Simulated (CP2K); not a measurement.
# A workflow on [GePH4]− (SMILES [PH-][GeH3]), part 2 of 2

CP2K 2026.2. Earlier steps stand in the parts before.

## 5. A geometry optimisation at GFN1-xTB (constraint atoms (5, 2), constraint length 2.6844 angstrom, restraint k 0.5) (run 4)

Input file molecule.xyz:

```xyz
6

P      0.599406    -2.198873     0.896669
Ge    -0.639114    -0.449423     0.338729
H     -0.486554    -2.842463     1.418449
H     -1.810384    -0.599773    -0.668311
H      0.748630     1.514330    -0.854520
H     -1.385714     0.368197     1.425919
```

Input file calc.inp:

```
&GLOBAL
    PROJECT_NAME calc
    RUN_TYPE GEO_OPT
    PRINT_LEVEL LOW
&END

&FORCE_EVAL
    METHOD QS
    &DFT
        CHARGE -1
        MULTIPLICITY 1
        &QS
            METHOD XTB
            EPS_DEFAULT 1.0E-10
            &XTB
                GFN_TYPE TBLITE
                &TBLITE
                    METHOD GFN1
                &END
                CHECK_ATOMIC_CHARGES F
            &END
        &END
        &POISSON
            PERIODIC NONE
            POISSON_SOLVER ANALYTIC
        &END
        &SCF
            SCF_GUESS ATOMIC
            EPS_SCF 1.0E-06
            MAX_SCF 150
            ADDED_MOS 8
            &DIAGONALIZATION
                ALGORITHM STANDARD
            &END
            &MIXING
                METHOD DIRECT_P_MIXING
                ALPHA 0.4
            &END
            &SMEAR ON
                METHOD FERMI_DIRAC
                ELECTRONIC_TEMPERATURE [K] 300
            &END
        &END
        ! extra output
        &PRINT
            &MOMENTS
                PERIODIC F
                REFERENCE COM
                MAX_MOMENT 1
            &END
            &MULLIKEN OFF
            &END
            &HIRSHFELD OFF
            &END
        &END
    &END
    &SUBSYS
        ! vacuum box
        &CELL
            ABC [angstrom] 14.6 16.4 14.3
            PERIODIC NONE
        &END
        &TOPOLOGY
            COORD_FILE_NAME molecule.xyz
            COORD_FILE_FORMAT XYZ
            &CENTER_COORDINATES
            &END
        &END
        &COLVAR
            &DISTANCE
                ATOMS 5 2
            &END
        &END
    &END
&END

! ionic moves
&MOTION
    &GEO_OPT
        OPTIMIZER LBFGS
        MAX_ITER 100
        MAX_FORCE 0.001
        RMS_FORCE 6.7E-04
    &END
    &CONSTRAINT
        &COLLECTIVE
            COLVAR 1
            INTERMOLECULAR T
            TARGET [angstrom] 2.6844
            &RESTRAINT
                K 0.5
            &END
        &END
    &END
    &PRINT
        &TRAJECTORY
            &EACH
                GEO_OPT 1
            &END
        &END
        &FORCES ON
            &EACH
                GEO_OPT 1
            &END
        &END
        &RESTART OFF
        &END
        &RESTART_HISTORY OFF
        &END
    &END
&END
```

Run with:

```console
OMP_NUM_THREADS=1 cp2k.psmp -i calc.inp > calc.out 2>&1
```

Output:

```text
CP2K| version string:                                       CP2K version 2026.2
[...]
 GLOBAL| Method name                                                        CP2K
[...]
 GLOBAL| Run type                                                        GEO_OPT
[...]
                             - Atoms:                                          6
[...]
                             - Spherical basis functions:                     26
[...]
 Number of electrons:                                                         14
[...]
  *** SCF run converged in    34 steps ***
[...]
 ENERGY| Total FORCE_EVAL ( QS ) energy [hartree]            -48.614067305464431
[...]
 OPT| Step number                                                              1
[...]
 OPT| Total energy [hartree]                                     -161.1072516923
[...]
 OPT| Step number                                                             48
[...]
 OPT| Total energy [hartree]                                     -403.5863184827
[...]
 OPT| Step number                                                             49
[...]
 OPT| Total energy [hartree]                                     -403.5863184843
[...]
 ***                    GEOMETRY OPTIMIZATION COMPLETED                      ***
[...]
  *** SCF run converged in     1 steps ***
[...]
  Fermi energy:                                               -76.56608228498530
[...]
 TB_DIPOLE| Moment [Debye]          8.10363735      -8.54618290       2.35772879
 TB_DIPOLE| Derivative [a.u.]       0.00000000       0.00000000       0.00000000
 ENERGY| Total FORCE_EVAL ( QS ) energy [hartree]           -403.586318484299284
[...]
```

Wall time 1.4 s (1 thread of Arm Neoverse V1, shared host).

## 6. A geometry optimisation at GFN1-xTB (constraint atoms (5, 2), constraint length 3.0679 angstrom, restraint k 0.5) (run 5)

Input file molecule.xyz:

```xyz
6

P      0.401150    -2.479420     1.067140
Ge    -0.837370    -0.729970     0.509200
H     -0.684810    -3.123010     1.588920
H     -2.008640    -0.880320    -0.497840
H      0.748630     1.514330    -0.854520
H     -1.583970     0.087650     1.596390
```

Input file molecule.inp:

```
&global
   project_name molecule
   run_type GEO_OPT
   print_level LOW
&end global

&force_eval
   method Quickstep
   &dft
      charge -1
      # Quickstep
      &qs
         method XTB
         eps_default 1.0E-10
         &xtb
            gfn_type TBLITE
            &tblite
               method GFN1
            &end tblite
            check_atomic_charges F
         &end xtb
      &end qs
      # no periodic images
      &poisson
         periodic NONE
         poisson_solver ANALYTIC
      &end poisson
      # self-consistent field
      &scf
         scf_guess ATOMIC
         eps_scf 1.0E-06
         max_scf 150
         added_mos 8
         &diagonalization
            algorithm STANDARD
         &end diagonalization
         &mixing
            method DIRECT_P_MIXING
            alpha 0.4
         &end mixing
         &smear ON
            method FERMI_DIRAC
            electronic_temperature [K] 300
         &end smear
      &end scf
      # extra output
      &print
         &moments
            periodic F
            reference COM
            max_moment 1
         &end moments
         &mulliken OFF
         &end mulliken
         &hirshfeld OFF
         &end hirshfeld
      &end print
   &end dft
   &subsys
      &cell
         abc 14.8 16.6 14.5
         periodic NONE
      &end cell
      &topology
         coord_file_name molecule.xyz
         coord_file_format XYZ
         &center_coordinates
         &end center_coordinates
      &end topology
      &colvar
         &distance
            atoms 5 2
         &end distance
      &end colvar
   &end subsys
&end force_eval

&motion
   &geo_opt
      optimizer LBFGS
      max_iter 100
      max_force 0.001
      rms_force 6.7E-04
   &end geo_opt
   &constraint
      &collective
         colvar 1
         intermolecular T
         target [angstrom] 3.0679
         &restraint
            k 0.5
         &end restraint
      &end collective
   &end constraint
   &print
      &trajectory
         &each
            geo_opt 1
         &end each
      &end trajectory
      &forces ON
         &each
            geo_opt 1
         &end each
      &end forces
      &restart OFF
      &end restart
      &restart_history OFF
      &end restart_history
   &end print
&end motion
```

Run with:

```console
OMP_NUM_THREADS=1 cp2k.psmp -i molecule.inp > molecule.out 2>&1
```

Output:

```text
CP2K| version string:                                       CP2K version 2026.2
[...]
 GLOBAL| Method name                                                        CP2K
[...]
 GLOBAL| Run type                                                        GEO_OPT
[...]
 GENERATE| WARNING:: No connections detected for Hydrogen - Atom Nr:         5 !
 GENERATE|  Preliminary Number of Bonds generated:                             0
 GENERATE|  Achieved consistency in connectivity generation.
[...]
                             - Atoms:                                          6
[...]
                             - Spherical basis functions:                     26
[...]
 Number of electrons:                                                         14
[...]
  *** SCF run converged in    89 steps ***
[...]
 ENERGY| Total FORCE_EVAL ( QS ) energy [hartree]            -48.036085263364839
[...]
 OPT| Step number                                                              1
[...]
 OPT| Total energy [hartree]                                     -157.6609998570
[...]
 OPT| Step number                                                             53
[...]
 OPT| Total energy [hartree]                                     -401.1597361250
[...]
 OPT| Step number                                                             54
[...]
 OPT| Total energy [hartree]                                     -401.1597361291
[...]
 ***                    GEOMETRY OPTIMIZATION COMPLETED                      ***
[...]
  *** SCF run converged in     1 steps ***
[...]
  Fermi energy:                                               -76.58830552505270
[...]
 TB_DIPOLE| Moment [Debye]          9.79787533      -6.83787949       1.18633124
 TB_DIPOLE| Derivative [a.u.]       0.00000000       0.00000000       0.00000000
 ENERGY| Total FORCE_EVAL ( QS ) energy [hartree]           -401.159736129133762
[...]
```

Wall time 1.5 s (1 thread of Arm Neoverse V1, shared host).

## 7. A structure relaxation at GFN1-xTB (constraint atoms (5, 2), constraint length 3.8349 angstrom, restraint k 0.5) (run 6)

Input file molecule.xyz:

```xyz
6

P      0.004637    -3.040513     1.408081
Ge    -1.233883    -1.291063     0.850141
H     -1.081323    -3.684103     1.929861
H     -2.405153    -1.441413    -0.156899
H      0.748630     1.514330    -0.854520
H     -1.980483    -0.473443     1.937331
```

Input file qs.inp:

```
&GLOBAL
  PROJECT_NAME qs
  RUN_TYPE GEO_OPT
  PRINT_LEVEL LOW
&END GLOBAL

&FORCE_EVAL
  METHOD Quickstep
  &DFT
    CHARGE -1
    MULTIPLICITY 1
    &QS
      METHOD XTB
      EPS_DEFAULT 1.0E-10
      &XTB
        GFN_TYPE TBLITE
        &TBLITE
          METHOD GFN1
        &END TBLITE
        CHECK_ATOMIC_CHARGES F
      &END XTB
    &END QS
    &POISSON
      PERIODIC NONE
      POISSON_SOLVER ANALYTIC
    &END POISSON
    &SCF
      SCF_GUESS ATOMIC
      EPS_SCF 1.0E-06
      MAX_SCF 150
      ADDED_MOS 8
      &DIAGONALIZATION
        ALGORITHM STANDARD
      &END DIAGONALIZATION
      &MIXING
        METHOD DIRECT_P_MIXING
        ALPHA 0.4
      &END MIXING
      &SMEAR ON
        METHOD FERMI_DIRAC
        ELECTRONIC_TEMPERATURE [K] 300
      &END SMEAR
    &END SCF
    &PRINT
      &MOMENTS
        PERIODIC F
        REFERENCE COM
        MAX_MOMENT 1
      &END MOMENTS
      &MULLIKEN OFF
      &END MULLIKEN
      &HIRSHFELD OFF
      &END HIRSHFELD
    &END PRINT
  &END DFT
  &SUBSYS
    &CELL
      ABC [angstrom] 15.2 17.2 14.8
      PERIODIC NONE
    &END CELL
    &TOPOLOGY
      COORD_FILE_NAME molecule.xyz
      COORD_FILE_FORMAT XYZ
      &CENTER_COORDINATES
      &END CENTER_COORDINATES
    &END TOPOLOGY
    &COLVAR
      &DISTANCE
        ATOMS 5 2
      &END DISTANCE
    &END COLVAR
  &END SUBSYS
&END FORCE_EVAL

&MOTION
  &GEO_OPT
    OPTIMIZER LBFGS
    MAX_ITER 100
    MAX_FORCE 0.001
    RMS_FORCE 6.7E-04
  &END GEO_OPT
  &CONSTRAINT
    &COLLECTIVE
      COLVAR 1
      INTERMOLECULAR T
      TARGET [angstrom] 3.8349
      &RESTRAINT
        K 0.5
      &END RESTRAINT
    &END COLLECTIVE
  &END CONSTRAINT
  &PRINT
    &TRAJECTORY
      &EACH
        GEO_OPT 1
      &END EACH
    &END TRAJECTORY
    &FORCES ON
      &EACH
        GEO_OPT 1
      &END EACH
    &END FORCES
    &RESTART OFF
    &END RESTART
    &RESTART_HISTORY OFF
    &END RESTART_HISTORY
  &END PRINT
&END MOTION
```

Run with:

```console
OMP_NUM_THREADS=1 cp2k.psmp -i qs.inp -o qs.out
```

Output:

```text
CP2K| version string:                                       CP2K version 2026.2
[...]
 GLOBAL| Method name                                                        CP2K
[...]
 GLOBAL| Run type                                                        GEO_OPT
[...]
 GENERATE| WARNING:: No connections detected for Hydrogen - Atom Nr:         5 !
 GENERATE|  Preliminary Number of Bonds generated:                             0
 GENERATE|  Achieved consistency in connectivity generation.
[...]
                             - Atoms:                                          6
[...]
                             - Spherical basis functions:                     26
[...]
 Number of electrons:                                                         14
[...]
  *** SCF run converged in    38 steps ***
[...]
 ENERGY| Total FORCE_EVAL ( QS ) energy [hartree]            -47.111018741192787
[...]
 OPT| Step number                                                              1
[...]
 OPT| Total energy [hartree]                                     -153.5082927905
[...]
 OPT| Step number                                                             69
[...]
 OPT| Total energy [hartree]                                     -394.6049562940
[...]
 OPT| Step number                                                             70
[...]
 OPT| Total energy [hartree]                                     -394.6049562958
[...]
 ***                    GEOMETRY OPTIMIZATION COMPLETED                      ***
[...]
  *** SCF run converged in     1 steps ***
[...]
  Fermi energy:                                               -76.59704876530662
[...]
 TB_DIPOLE| Moment [Debye]          9.39956347      -7.34806667       1.27670168
 TB_DIPOLE| Derivative [a.u.]       0.00000000       0.00000000       0.00000000
 ENERGY| Total FORCE_EVAL ( QS ) energy [hartree]           -394.604956295768716
[...]
```

Wall time 1.8 s (1 thread of Arm Neoverse V1, shared host).

## 8. Outcome

The summary covers parts 1 to 2.

| quantity | value |
| --- | --- |
| run 1, GFN1-xTB | no result (a known fault or a wrong state: its values are left out) |
| run 2, GFN1-xTB | no result (a known fault or a wrong state: its values are left out) |
| run 3, GFN1-xTB | no result (a known fault or a wrong state: its values are left out) |
| run 4, GFN1-xTB | no result (a known fault or a wrong state: its values are left out) |
| run 5, GFN1-xTB | no result (a known fault or a wrong state: its values are left out) |
| run 6, GFN1-xTB | no result (a known fault or a wrong state: its values are left out) |

What this shows: 6 of the 6 runs ended normally but are set aside, since settings or state are in doubt.
